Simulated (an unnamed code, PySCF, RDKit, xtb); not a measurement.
# C2H8BSeZn+: a search for the lowest isomer, part 3 of 3

Task: start from the formula C2H8BSeZn+ (charge +1), draw up candidate structures, narrow them down in stages, and characterise the one that lies lowest at 298.15 K.

xtb, the unnamed code and PySCF; isolated molecules.

### Step 16. NMR shieldings (GIAO PBE0/pcSseg-1)

An in-house driver calls PySCF's response routines at GIAO PBE0/pcSseg-1; it has no typed input.

Standard output:

```text
coarse grid: 50088 points
cycle   1  E = -4285.3498744161  dE = -8.878e-01  |g| = 1.241e+00  |ddm| = 3.289e+00
cycle   2  E = -4285.2168860812  dE =  1.330e-01  |g| = 1.833e+00  |ddm| = 1.392e+00
cycle   3  E = -4285.4712595490  dE = -2.544e-01  |g| = 2.346e-01  |ddm| = 7.275e-01
cycle   4  E = -4285.4742229076  dE = -2.963e-03  |g| = 7.074e-02  |ddm| = 1.242e-01
cycle   5  E = -4285.4749885920  dE = -7.657e-04  |g| = 1.327e-02  |ddm| = 5.786e-02
cycle   6  E = -4285.4750209747  dE = -3.238e-05  |g| = 2.913e-03  |ddm| = 1.446e-02
cycle   7  E = -4285.4750232244  dE = -2.250e-06  |g| = 8.956e-04  |ddm| = 3.616e-03
final grid: 102712 points
cycle   8  E = -4285.4749988125  dE =  1.547e-08  |g| = 1.036e-03  |ddm| = 1.810e-03
cycle   9  E = -4285.4749987054  dE =  1.071e-07  |g| = 1.401e-03  |ddm| = 1.752e-03
cycle  10  E = -4285.4749990454  dE = -3.400e-07  |g| = 2.705e-04  |ddm| = 8.939e-04
cycle  11  E = -4285.4749990520  dE = -6.655e-09  |g| = 1.782e-05  |ddm| = 1.154e-04
cycle  12  E = -4285.4749990521  dE = -7.185e-11  |g| = 4.708e-06  |ddm| = 1.952e-05
converged SCF energy = -4285.4749990521

GIAO shielding tensors (ppm)
atom      isotropic    diamagn.    paramagn.     s11        s22        s33       span
  0 C      164.900     254.537     -89.637    137.813    174.792    182.095     44.283
  1 C      163.549     254.075     -90.526    138.373    168.034    184.240     45.867
  2 B       10.331     190.784    -180.453    -73.348     16.412     87.929    161.276
  3 Se    1836.699    3003.029   -1166.330   1616.582   1753.311   2140.203    523.621
  4 Zn    1812.535    2519.901    -707.366   1448.895   1481.660   2507.051   1058.156
  5 H       29.376      28.292       1.084     25.465     26.622     36.042     10.577
  6 H       29.161      28.295       0.866     25.624     26.862     34.998      9.374
  7 H       29.800      31.605      -1.805     25.075     30.892     33.432      8.357
  8 H       29.491      29.313       0.178     24.760     29.506     34.207      9.446
  9 H       29.854      28.059       1.795     25.983     28.462     35.117      9.135
 10 H       29.057      27.718       1.339     24.742     27.155     35.275     10.533
 11 H       27.134      29.379      -2.245     19.769     21.655     39.979     20.210
 12 H       25.440      25.724      -0.284     17.938     18.019     40.363     22.425
```

Isotropic shieldings, averaged over atoms that the bond graph makes equivalent (absolute, not shifts; non-relativistic, which misses 10 ppm and more beside bromine and heavier atoms):

```csv
atoms,shielding (ppm)
"C1, C2",164.2
B3,10.3
Se4,1836.7
Zn5,1812.5
"H6, H7, H8, H9, H10, H11",29.46
H12,27.13
H13,25.44
```

### Step 17. One electron fewer at the same geometry (PBE0/def2-SVPD)

Input file input.yaml:

```yaml
crystal:
  periodic: [false, false, false]
  atoms:
    - {symbol: C, position_ang: [-0.405171, -1.726290, 0.014816]}
    - {symbol: C, position_ang: [2.117462, -0.950815, 0.877588]}
    - {symbol: B, position_ang: [0.707119, -0.708133, 0.315902]}
    - {symbol: Se, position_ang: [0.163267, 1.255861, -0.027132]}
    - {symbol: Zn, position_ang: [0.106900, 1.285197, -2.455535]}
    - {symbol: H, position_ang: [-0.778228, -2.076087, 0.994246]}
    - {symbol: H, position_ang: [0.016036, -2.627513, -0.453672]}
    - {symbol: H, position_ang: [-1.276484, -1.392103, -0.557963]}
    - {symbol: H, position_ang: [2.478315, -0.190225, 1.580708]}
    - {symbol: H, position_ang: [2.827924, -0.949125, 0.032259]}
    - {symbol: H, position_ang: [2.200411, -1.938965, 1.346399]}
    - {symbol: H, position_ang: [1.479196, 1.910341, 0.126993]}
    - {symbol: H, position_ang: [0.060670, 1.288587, -3.981142]}
basis:
  gaussian:
    orbitals: def2-SVPD
total_charge: 2
magnetization:
  spin_polarized: true
  initial_magnetization: 1
hamiltonian:
  xc: {name: PBE0}
```

Started as:

```console
$ dft run input.yaml --threads 2 --pin off --max-ram 4350MiB --events-out events.jsonl --progress --plain --runs-dir runs
```

Standard output (excerpt; [...] marks lines left out):

```text
Warning: RAYON_NUM_THREADS=2 ignored (pool sized by the plan → 2); use --threads N
Functional definition: PBE0
  name "PBE0"
[...]
1914 factors; their error is unknown
[...]
mean field -116594.65027642 eV, -4284.7743669658 hartree, gradient 2.0e-5 eV, S^2 0.765754; 6 other end points of the search recorded, 0 dependent functions left out
reference -116594.65034416 eV, -4284.7743694555 hartree; 44, 43 occupied and 155, 156 virtual orbitals, 1914 factors
Total energy: -116594.65034416 eV, -4284.7743694555 hartree
```

Wall time 80 s (2 threads of Intel Xeon at 2.50GHz (Skylake/Cascade Lake), shared host); peak memory 1.1 GiB.

Difference from the parent: 15.14 eV.

### Step 18. One electron more at the same geometry (PBE0/def2-SVPD)

input.yaml: that of step 17 with these lines changed.

```diff
@@ -1 +1,4 @@
+basis:
+  gaussian:
+    orbitals: def2-SVPD
 crystal:
@@ -16,6 +19,2 @@
     - {symbol: H, position_ang: [0.060670, 1.288587, -3.981142]}
-basis:
-  gaussian:
-    orbitals: def2-SVPD
-total_charge: 2
 magnetization:
@@ -25 +24,3 @@
   xc: {name: PBE0}
+scf:
+  lower_state_search: "off"
```

Started as:

```console
$ dft run input.yaml --threads 2 --pin off --max-ram 4350MiB --events-out events.jsonl --progress --plain --runs-dir runs
```

Standard output (excerpt; [...] marks lines left out):

```text
Warning: RAYON_NUM_THREADS=2 ignored (pool sized by the plan → 2); use --threads N
Functional definition: PBE0
  name "PBE0"
[...]
1914 factors; their error is unknown
[...]
mean field -116614.37536235 eV, -4285.4992505037 hartree, gradient 7.9e-6 eV, S^2 0.756662; 0 other end points of the search recorded, 0 dependent functions left out
reference -116614.37541699 eV, -4285.4992525118 hartree; 45, 44 occupied and 154, 155 virtual orbitals, 1914 factors
Total energy: -116614.37541699 eV, -4285.4992525118 hartree
Checks for a lower state left out: stability, starts, cluster_reference, orbital_swaps, neighbouring_geometries, increment
```

Wall time 16 s (2 threads of Intel Xeon at 2.50GHz (Skylake/Cascade Lake), shared host); peak memory 0.88 GiB.

Parent less the species with the added electron: 4.59 eV.

### Step 19. The triplet at the same geometry (PBE0/def2-SVPD)

input.yaml: that of step 18 with these lines changed.

```diff
@@ -1,4 +1 @@
-basis:
-  gaussian:
-    orbitals: def2-SVPD
 crystal:
@@ -19,8 +16,6 @@
     - {symbol: H, position_ang: [0.060670, 1.288587, -3.981142]}
-magnetization:
-  spin_polarized: true
-  initial_magnetization: 1
-hamiltonian:
-  xc: {name: PBE0}
-scf:
-  lower_state_search: "off"
+basis:
+  gaussian: {orbitals: def2-SVPD}
+total_charge: 1
+magnetization: {spin_polarized: true, initial_magnetization: 2}
+hamiltonian: {xc: pbe0}
```

Started as:

```console
$ dft run input.yaml --threads 2 --pin off --max-ram 4350MiB --events-out events.jsonl --progress --plain --runs-dir runs
```

Standard output (excerpt; [...] marks lines left out):

```text
Warning: RAYON_NUM_THREADS=2 ignored (pool sized by the plan → 2); use --threads N
Functional definition: PBE0
  name "PBE0"
[...]
1914 factors; their error is unknown
[...]
mean field -116604.40103937 eV, -4285.1327008952 hartree, gradient 5.5e-6 eV, S^2 2.006515; 14 other end points of the search recorded, 0 dependent functions left out
reference -116604.40109617 eV, -4285.1327029823 hartree; 45, 43 occupied and 154, 156 virtual orbitals, 1914 factors
Total energy: -116604.40109617 eV, -4285.1327029823 hartree
```

Wall time 1.7 min (2 threads of Intel Xeon at 2.50GHz (Skylake/Cascade Lake), shared host); peak memory 1.1 GiB.

It lies 5.39 eV above the singlet.

### Step 20. Summary of results

The summary covers parts 1 to 3.

| quantity | value |
| --- | --- |
| lowest structure found | CB(C)[SeH+][ZnH], singlet, C1 |
| next finalist | CCB[SeH+][ZnH], singlet, 16.8 kcal/mol higher in G |
| share at equilibrium, among the finalists | 100.0 % |
| funnel | 111 starts, 97 minima at GFN2-xTB, 20 screening runs, 3 relaxed, 3 ranked |
| harmonic wavenumbers, lowest and highest (PBE0-D3(BJ)/pcseg-1) | 42 and 3173 cm⁻¹ |
| rotational constants, same geometry | 0.09162, 0.03675, 0.03188 cm⁻¹ |
| HOMO energy (PBE0/def2-SVPD) | -13.23 eV |
| LUMO energy (PBE0/def2-SVPD) | -6.15 eV |
| HOMO–LUMO gap (PBE0/def2-SVPD) | 7.08 eV |
| lowest excitation (TD-CAM-B3LYP/def2-SVPD) | 5.99 eV (f = 0.003) |
| strongest of the states computed, same level | 7.20 eV (f = 0.185) |
| lowest triplet excitation, same level, Tamm-Dancoff | 5.42 eV |
| vertical ionisation energy | 15.14 eV |
| vertical recombination energy (electron added) | 4.59 eV |
| vertical triplet less singlet | +5.39 eV |

What this shows: The search ends on `CB(C)[SeH+][ZnH]`. The margin of 16.8 kcal/mol over the next finalist is beyond the usual error of the last level; it says nothing of structures that weren't ranked. r2SCAN-D4/def2-SVP, PBE0-D3(BJ)/pcseg-1, HF/def2-SVP and MP2/def2-SVP already put its bonding pattern lowest among the structures in one piece; GFN2-xTB and HF/STO-3G favour the singlet [CH3][Se]([CH3])[BH2][Zn] ‡ (c369a, not a finalist). 33 minima inside the window were never screened. Lowest found is not proven lowest: the search is finite, and each finalist counts with one conformer. Patterns outside the rules of the enumeration were met only by chance.

‡ marks the bonded skeleton alone, with all bonds drawn single: no Lewis structure was assigned that passes a check against the bond lengths.
